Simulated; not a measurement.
Debugging a rigid scan of one bond length of CH₅ClSeSn, SMILES [CH3][SnH]([Cl])[SeH] (unnamed code's Python interface).

`scan_ch5clsesn.py`
```python
"""Potential curve of CH5ClSeSn along one bond."""

import warnings

import dft as az
import matplotlib.pyplot as plt
import numpy as np

BASIS_SET = "def2-SVP"
XC = "HF"
NET_CHARGE = 1


def main() -> None:
    warnings.simplefilter("ignore", az.DeckWarning)

    ch5clsesn = (
        az.Crystal.molecule()
        .atom("C", [-0.1223, 0.5027, -1.2475])
        .atom("Sn", [0.4282, -0.7276, 0.3553])
        .atom("Cl", [2.4154, 0.0799, 1.2553])
        .atom("Se", [-1.3043, -0.7019, 2.1492])
        .atom("H", [-1.1188, 0.1641, -1.7084])
        .atom("H", [-0.3196, 1.5951, -0.8808])
        .atom("H", [0.6433, 0.5524, -2.0369])
        .atom("H", [0.7007, -2.3383, -0.2443])
        .atom("H", [-1.2341, 0.8273, 2.3409])
    )

    symbols = [site.symbol for site in ch5clsesn.cartesian_sites]
    start = np.array([site.position_ang for site in ch5clsesn.cartesian_sites])
    axis = (start[5] - start[0]) / np.linalg.norm(start[5] - start[0])
    moving = [5]
    lengths, energies = [0.99, 1.08, 1.17, 1.29, 1.46, 1.75, 2.1, 2.57], []
    for length in lengths:
        xyz = start.copy()
        xyz[moving] += (length - np.linalg.norm(start[5] - start[0])) * axis
        point = az.Crystal.molecule()
        for symbol, place in zip(symbols, xyz):
            point = point.atom(symbol, place.tolist())
        calc = (
            point.calculation()
            .basis(gaussian=BASIS_SET)
            .functional(XC)
            .charge(NET_CHARGE)
        )
        data = calc.run().report
        energies.append(data["free_energy_ev"])
        print(f"r = {length:6.3f} A  E = {energies[-1]:.5f} eV  <S^2> = {abs(data['mean_field']['state']['spin_squared']):.3f}")

    print("energy above the lowest point (eV):", [round(e - min(energies), 3) for e in energies])
    plt.figure(figsize=(4.5, 3))
    plt.plot(lengths, np.array(energies) - min(energies), "o-")
    plt.xlabel("bond length (A)")
    plt.ylabel("E - E(min) (eV)")
    plt.tight_layout()
    plt.savefig("scan.png", dpi=100)


if __name__ == "__main__":
    main()
```

Output of `python scan_ch5clsesn.py`:
```text
r =  0.990 A  E = -84701.93097 eV  <S^2> = 0.750
r =  1.080 A  E = -84702.15693 eV  <S^2> = 0.750
r =  1.170 A  E = -84702.06294 eV  <S^2> = 0.750
r =  1.290 A  E = -84701.65688 eV  <S^2> = 0.750
r =  1.460 A  E = -84700.83139 eV  <S^2> = 0.750
r =  1.750 A  E = -84699.29904 eV  <S^2> = 0.750
r =  2.100 A  E = -84697.66362 eV  <S^2> = 0.750
r =  2.570 A  E = -84697.44216 eV  <S^2> = 0.750
energy above the lowest point (eV): [0.226, 0.0, 0.094, 0.5, 1.326, 2.858, 4.493, 4.715]
```

No error stopped it. What is wrong with the input all the same?

The fault: the net charge is wrong for this system. The correction:

```diff
--- before
+++ after
@@ -10,3 +10,2 @@
 XC = "HF"
-NET_CHARGE = 1
 
@@ -44,3 +43,2 @@
             .functional(XC)
-            .charge(NET_CHARGE)
         )
```

With that change:

```console
$ python scan_ch5clsesn.py
r =  0.990 A  E = -84710.52171 eV  <S^2> = 0.000
r =  1.080 A  E = -84710.74829 eV  <S^2> = 0.000
r =  1.170 A  E = -84710.65562 eV  <S^2> = 0.000
r =  1.290 A  E = -84710.25236 eV  <S^2> = 0.000
r =  1.460 A  E = -84709.43286 eV  <S^2> = 0.000
r =  1.750 A  E = -84707.91603 eV  <S^2> = 0.000
r =  2.100 A  E = -84706.30669 eV  <S^2> = 0.000
r =  2.570 A  E = -84704.64964 eV  <S^2> = 0.000
energy above the lowest point (eV): [0.227, 0.0, 0.093, 0.496, 1.315, 2.832, 4.442, 6.099]
```

Notes:
- Total energies depend on the basis set; only differences at equal settings carry meaning.
- The rest of the molecule is held rigid at a force-field or estimated start geometry, and the basis set is modest; single-reference methods fail as a bond breaks.
- def2 sets replace the cores of elements past krypton by effective core potentials.
- Hartree-Fock leaves correlation out, so bond, atomisation and ionisation energies come out well too low.
- The orbitals are restricted, so S² is zero by construction.
- Toward dissociation an unrestricted state can lie under the restricted one, by tenths of an eV for polar bonds under a functional and by 1 to 2 eV or more for others.
- Run time: 18 s on 1 thread of Arm Neoverse V2 (shared host), peak memory 0.37 GiB.
